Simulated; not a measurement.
# Si2 (disilicon) at UHSE06/3-21G

Aim: the electronic atomisation energy of Si2 (disilicon) at UHSE06/3-21G, from 2 runs. 

Program for the calculation: unnamed code.

65 further runs of the same task are left out: 32 that didn't finish, 33 set aside as unsound or not needed.

**1. The molecule**

The species is Si2 (2 atoms), meant as a triplet with charge 0. As SMILES, `[Si]=[Si]`. The shape is that of a GFN2-xTB optimisation.

Bond lengths: Si1–Si2 2.174 Å.

**2. The energy at UHSE06/3-21G**

Contents of molecule.yaml:

```yaml
crystal:
  periodic: [false, false, false]
  atoms:
    - {symbol: Si, position_ang: [0.000000, 0.000000, 0.000000]}
    - {symbol: Si, position_ang: [0.000000, 0.000000, 2.174210]}
basis:
  gaussian: {orbitals: 3-21G.json}
magnetization: {spin_polarized: true, initial_magnetization: 2}
hamiltonian: {xc: hse06}
accuracy: high
```

The basis set 3-21G is read from a file made from the Basis Set Exchange's data (not shown).

Launch:

```bash
$ dft run molecule.yaml --threads 1 --pin off --max-ram 2610MiB --events-out events.jsonl --progress --plain --runs-dir runs
```

Output:

```text
Warning: RAYON_NUM_THREADS=1 ignored (pool sized by the plan → 1); use --threads N
Functional definition: HSE06
  name "HSE06"
  parameter a = 0.25
  parameter omega = 0.11/bohr
  exchange = pbe_x - a*pbe_x_sr(omega) + a*exact_x_sr(omega)
  correlation = pbe_c
528 factors; integrals over basis functions are off by at most 2.8e-9 eV
78 factors; integrals over basis functions are off by at most 1.7e-9 eV
mean field evaluation 1: about -15661.1293 eV, gradient 2.3e0 eV
mean field evaluation 2: about -15661.1890 eV, gradient 9.8e-1 eV
mean field evaluation 4: about -15661.2027 eV, gradient 1.2e-1 eV
mean field evaluation 8: about -15661.2029 eV, gradient 1.8e-3 eV
mean field evaluation 16: about -15661.2029 eV, gradient 5.7e-7 eV
mean field evaluation 32: about -15661.2029 eV, gradient 6.0e-9 eV
mean field -15661.20289046 eV, -575.5385906797 hartree, gradient 4.1e-9 eV, S^2 2.003666; 7 other end points of the search recorded, 0 dependent functions left out
reference -15661.20289251 eV, -575.5385907551 hartree; 15, 13 occupied and 11, 13 virtual orbitals, 528 factors
Total energy: -15661.20289251 eV, -575.5385907551 hartree
```

It took 5.7 s on 1 thread of Arm Neoverse V1, shared host; peak memory 0.12 GiB.

**3. The Si atom, same level**

Contents of in.yaml:

```yaml
crystal:
  periodic: [false, false, false]
  atoms:
    - symbol: Si
      position_ang: [0.000000, 0.000000, 0.000000]
basis:
  gaussian:
    orbitals: 3-21G.json
magnetization:
  spin_polarized: true
  initial_magnetization: 2
hamiltonian:
  xc: hse06
accuracy: high
```

The basis set 3-21G is read from a file made from the Basis Set Exchange's data (not shown).

Run the same way, it converges to -287.72037 Eh (log not shown).

**4. Outcome**

Level: UHSE06/3-21G.

| quantity | value |
| --- | --- |
| molecule: total energy | -575.53859 Eh |
| molecule: ⟨S²⟩ | 2.004 |
| Si atom: total energy | -287.72037 Eh |
| Si atom: ⟨S²⟩ | 2.000 |
| electronic atomisation energy | 2.663 eV |

**Reading.** Taking the molecule apart into free atoms costs 2.66 eV (257 kJ/mol), before zero-point energy and without spin-orbit coupling. The basis has no polarisation functions, which makes bonds too weak.
